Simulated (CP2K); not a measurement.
**PM3 run of C2H3ClNSi (SMILES C[Si](Cl)C#N)**

What is the vertical ionisation energy of C2H3ClNSi at PM3? 

The calculation is run with CP2K 2026.2.

3 further runs of the same task are left out: 3 set aside as unsound or not needed. Runs told in other sessions of the task aren't counted.

### Step 1. The system as given

The species is C2H3ClNSi (8 atoms), meant as a doublet with charge 0. As SMILES, `C[Si](Cl)C#N`. The coordinates come from a PBE0-D4/def2-TZVP relaxation.

Bond lengths: C1–Si2 1.858 Å, Si2–Cl3 2.045 Å, Si2–C4 1.841 Å, C4–N5 1.154 Å, C1–H6 1.094 Å, C1–H7 1.091 Å, C1–H8 1.093 Å. Angles: C1–Si2–Cl3 112.0°, C1–Si2–C4 109.8°, Cl3–Si2–C4 107.5°, Si2–C4–N5 174.6°, Si2–C1–H6 109.8°, Si2–C1–H7 110.5°, Si2–C1–H8 109.7°, H6–C1–H7 109.0°, H6–C1–H8 108.9°, H7–C1–H8 109.0°.

### Step 2. The energy at PM3

Input file molecule.pdb:

```
HETATM    1 C    MOL A   1      -0.711  -0.545   0.783  1.00  0.00           C
HETATM    2 Si   MOL A   1       0.599   0.648   0.225  1.00  0.00          SI
HETATM    3 Cl   MOL A   1       2.483  -0.093   0.513  1.00  0.00          CL
HETATM    4 C    MOL A   1       0.406   0.989  -1.574  1.00  0.00           C
HETATM    5 N    MOL A   1       0.242   1.298  -2.674  1.00  0.00           N
HETATM    6 H    MOL A   1      -0.601  -1.492   0.247  1.00  0.00           H
HETATM    7 H    MOL A   1      -0.626  -0.732   1.854  1.00  0.00           H
HETATM    8 H    MOL A   1      -1.700  -0.132   0.571  1.00  0.00           H
END
```

Input file gas.inp:

```
&GLOBAL
  PROJECT_NAME gas
  RUN_TYPE ENERGY
  PRINT_LEVEL MEDIUM
&END
&FORCE_EVAL
  METHOD QS
  &DFT
    CHARGE 0
    MULTIPLICITY 2
    UNRESTRICTED_KOHN_SHAM T
    &QS
      METHOD PM3
      EPS_DEFAULT 1.0E-10
      &SE
        &COULOMB
          CUTOFF [angstrom] 50
          RC_RANGE [angstrom] 0
        &END
        &EXCHANGE
          CUTOFF [angstrom] 50
          RC_RANGE [angstrom] 0
        &END
      &END
    &END
    # no periodic images
    &POISSON
      PERIODIC NONE
      POISSON_SOLVER ANALYTIC
    &END
    &SCF
      SCF_GUESS ATOMIC
      EPS_SCF 1.0E-06
      MAX_SCF 100
      &DIAGONALIZATION
        ALGORITHM STANDARD
      &END
      &MIXING
        METHOD DIRECT_P_MIXING
        ALPHA 0.4
      &END
    &END
    &PRINT
      &MOMENTS
        PERIODIC F
        REFERENCE COM
        MAX_MOMENT 1
      &END
      &MO ON
        ENERGIES T
        OCCUPATION_NUMBERS T
        NDIGITS 6
        &EACH
          QS_SCF 0
        &END
        ADD_LAST NUMERIC
      &END
      &HIRSHFELD OFF
      &END
    &END
  &END
  # structure
  &SUBSYS
    # vacuum box
    &CELL
      ABC [angstrom] 12.2 10.8 12.5
      PERIODIC NONE
    &END
    &TOPOLOGY
      COORD_FILE_NAME molecule.pdb
      COORD_FILE_FORMAT PDB
      CONN_FILE_FORMAT OFF
      &CENTER_COORDINATES
      &END
    &END
  &END
&END
```

Launch:

```sh
OMP_NUM_THREADS=1 cp2k.psmp -i gas.inp -o gas.out
```

Output (excerpt; [...] marks lines left out):

```text
CP2K| version string:                                       CP2K version 2026.2
[...]
 GLOBAL| Method name                                                        CP2K
[...]
 GLOBAL| Run type                                                         ENERGY
[...]
                             - Atoms:                                          8
[...]
                             - Spherical basis functions:                     23
[...]
 Number of electrons:                                                         14
[...]
     1 P_Mix/Diag. 0.40E+00    0.0     0.47215147       -24.9481244650 -2.49E+01
[...]
    24 DIIS/Diag.  0.39E-06    0.0     0.00000075       -30.6912028301 -6.44E-12
  *** SCF run converged in    24 steps ***
  Core-core repulsion energy [eV]:                           1454.57557742120980
  Core Hamiltonian energy [eV]:                             -1271.78044756066242
  Two-electron integral energy [eV]:                        -2035.89046217772147
  Electronic energy [eV]:                                   -2289.72567864952316
  Total energy [eV]:                                         -835.15010122831336
  Atomic reference energy [eV]:                               834.73328957211527
  Heat of formation [kcal/mol]:                                -9.61190589619910
[...]
 SE_DIPOLE| Moment [Debye]          1.73734026       0.81943066      -2.91655022
 SE_DIPOLE| Derivative [a.u.]       0.00000000       0.00000000       0.00000000
 ENERGY| Total FORCE_EVAL ( QS ) energy [hartree]            -30.691202830064547
[...]
```

Run time: 0.78 s. Hardware: 1 thread of Intel Xeon 6975P-C (Granite Rapids), shared host; peak memory 0.19 GiB.

### Step 3. The singlet cation

molecule.pdb is that of step 2.

Input file molecule.inp:

```
&GLOBAL
  PROJECT_NAME molecule
  RUN_TYPE ENERGY
  PRINT_LEVEL MEDIUM
&END
&FORCE_EVAL
  METHOD QS
  &DFT
    CHARGE 1
    MULTIPLICITY 1
    &QS
      METHOD PM3
      EPS_DEFAULT 1.0E-10
      &SE
        &COULOMB
          CUTOFF [angstrom] 50
          RC_RANGE [angstrom] 0
        &END
        &EXCHANGE
          CUTOFF [angstrom] 50
          RC_RANGE [angstrom] 0
        &END
      &END
    &END
    &POISSON
      PERIODIC NONE
      POISSON_SOLVER ANALYTIC
    &END
    &SCF
      SCF_GUESS ATOMIC
      EPS_SCF 1.0E-06
      MAX_SCF 100
      &DIAGONALIZATION
        ALGORITHM STANDARD
      &END
      &MIXING
        METHOD DIRECT_P_MIXING
        ALPHA 0.4
      &END
    &END
    &PRINT
      &MOMENTS
        PERIODIC F
        REFERENCE COM
        MAX_MOMENT 1
      &END
      &MO ON
        ENERGIES T
        OCCUPATION_NUMBERS T
        NDIGITS 6
        &EACH
          QS_SCF 0
        &END
        ADD_LAST NUMERIC
      &END
      &HIRSHFELD OFF
      &END
    &END
  &END
  &SUBSYS
    &CELL
      ABC [angstrom] 12.2 10.8 12.5
      PERIODIC NONE
    &END
    &TOPOLOGY
      COORD_FILE_NAME molecule.pdb
      COORD_FILE_FORMAT PDB
      CONN_FILE_FORMAT OFF
      &CENTER_COORDINATES
      &END
    &END
  &END
&END
```

Launch:

```sh
OMP_NUM_THREADS=1 cp2k.psmp -i molecule.inp -o molecule.out
```

Output (excerpt; [...] marks lines left out):

```text
CP2K| version string:                                       CP2K version 2026.2
[...]
 GLOBAL| Method name                                                        CP2K
[...]
 GLOBAL| Run type                                                         ENERGY
[...]
                             - Atoms:                                          8
[...]
                             - Spherical basis functions:                     23
[...]
 Number of electrons:                                                         26
[...]
     1 P_Mix/Diag. 0.40E+00    0.0     0.94568345       -24.4913160670 -2.45E+01
[...]
    18 DIIS/Diag.  0.17E-06    0.0     0.00000040       -30.3843623658 -1.88E-12
  *** SCF run converged in    18 steps ***
  Core-core repulsion energy [eV]:                           1454.57557742120980
  Core Hamiltonian energy [eV]:                             -1240.65131223856793
  Two-electron integral energy [eV]:                        -2081.44962551162007
  Electronic energy [eV]:                                   -2281.37612499437773
  Total energy [eV]:                                         -826.80054757316793
  Atomic reference energy [eV]:                               834.73328957211527
  Heat of formation [kcal/mol]:                               182.93339079861519
[...]
 SE_DIPOLE| Moment [Debye]          2.59216947      -1.33804242      -4.73386884
 SE_DIPOLE| Derivative [a.u.]       0.00000000       0.00000000       0.00000000
 ENERGY| Total FORCE_EVAL ( QS ) energy [hartree]            -30.384362365825034
[...]
```

Run time: 0.76 s. Hardware: 1 thread of Intel Xeon 6975P-C (Granite Rapids), shared host; peak memory 0.19 GiB.

### Step 4. Outcome

At PM3:

```
                                             quantity           value
                      doublet C2H3ClNSi: total energy    -30.69120 Eh
                     doublet C2H3ClNSi: dipole moment          3.49 D
doublet C2H3ClNSi: HOMO energy (highest over α and β)        -8.50 eV
                 doublet C2H3ClNSi: heat of formation   -9.6 kcal/mol
                         singlet cation: total energy    -30.38436 Eh
                          singlet cation: HOMO energy       -15.66 eV
                    singlet cation: heat of formation  182.9 kcal/mol
   vertical ionisation energy (to the singlet cation)        8.350 eV
```

**Reading.** The vertical ionisation energy comes to 8.35 eV (806 kJ/mol). Only the singlet of the ionised species was computed; a triplet could lie lower.
